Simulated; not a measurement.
# GeI2: properties of a relaxed candidate

Program: an electronic-structure code. Level of theory: DFT PBE, scalar-relativistic, plane waves, PAW. These are calculated values, not measurements.

## Step 1: The system as given

It takes space group P6_3/mmc (No. 194, hexagonal). Conventional cell: a = 4.167 Å, b = 4.167 Å, c = 16.335 Å, α = 90.00°, β = 90.00°, γ = 120.00°. Ge (site symmetry -6m2) has 6 I at 3.08 Å as nearest neighbours. I (site symmetry 3m) has 3 Ge at 3.08 Å as nearest neighbours.

Structure file:

```cif
data_structure
_symmetry_space_group_name_H-M 'P 1'
_symmetry_Int_Tables_number 1
_cell_length_a 4.1670
_cell_length_b 4.1670
_cell_length_c 16.3350
_cell_angle_alpha 90.000
_cell_angle_beta 90.000
_cell_angle_gamma 120.000
_cell_volume 245.63
loop_
_atom_site_label
_atom_site_type_symbol
_atom_site_fract_x
_atom_site_fract_y
_atom_site_fract_z
_atom_site_occupancy
Ge1 Ge 0.33333 0.66667 0.25000 1
Ge2 Ge 0.66667 0.33333 0.75000 1
I1 I 0.33333 0.66667 0.63251 1
I2 I 0.66667 0.33333 0.13251 1
I3 I 0.66667 0.33333 0.36749 1
I4 I 0.33333 0.66667 0.86749 1
```

It is the end of an earlier relaxation with the same method, from an invented guess; it needn't be the stable form of this composition. At a tolerance of 0.02 Å it has space group P6_3/mmc (No. 194); it has 40.94 Å³/atom, an uncorrected energy of -0.23 eV/atom over the elements.

## Step 2: Static run: bands, density of states and charges

Input file input.yaml:

```yaml
crystal:
  lattice:
    - [4.1669551712, 0.0, 0.0]
    - [-2.0834775856, 3.6086890347, 0.0]
    - [0.0, 0.0, 16.3349893417]
  atoms:
    - { symbol: Ge, position: [0.3333333333, 0.6666666667, 0.25] }
    - { symbol: Ge, position: [0.6666666667, 0.3333333333, 0.75] }
    - { symbol: I, position: [0.3333333333, 0.6666666667, 0.6325118575] }
    - { symbol: I, position: [0.6666666667, 0.3333333333, 0.1325118575] }
    - { symbol: I, position: [0.6666666667, 0.3333333333, 0.3674881425] }
    - { symbol: I, position: [0.3333333333, 0.6666666667, 0.8674881425] }
basis:
  ecutwfc: 420
kpoints:
  mp_grid: { grid: [9, 9, 2] }
  band_path:
    path:
      - [[0.0, 0.0, 0.0], [0.5, 0.0, 0.0], [0.33333333, 0.33333333, 0.0], [0.0, 0.0, 0.0], [0.0, 0.0, 0.5], [0.5, 0.0, 0.5], [0.33333333, 0.33333333, 0.5], [0.0, 0.0, 0.5]]
      - [[0.5, 0.0, 0.5], [0.5, 0.0, 0.0]]
      - [[0.33333333, 0.33333333, 0.5], [0.33333333, 0.33333333, 0.0]]
    npoints: 14
hamiltonian:
  xc: pbe
scf:
  occupations: { method: gaussian, width: 0.02 }
  n_extra_bands: 15
output:
  forces: true
  stress: true
  eigenvalues: true
  populations: true
  dos: { projected: true, de: 0.02, nscf_kmesh: { grid: [14, 14, 3] } }
  bader: true
  write_density: true
  write_potential: true
  elf: true
  volumetric_format: npy
```

Run with:

```console
$ dft run input.yaml --threads 1 --pin off --max-ram 2560MiB --backend cpu --events-out ev --progress --plain --runs-dir out
```

**Question.** How long does this run take on 1 thread of Arm Neoverse V1, shared host, and how much memory does it need?

About 2.4 min, with a peak of 1.2 GiB.
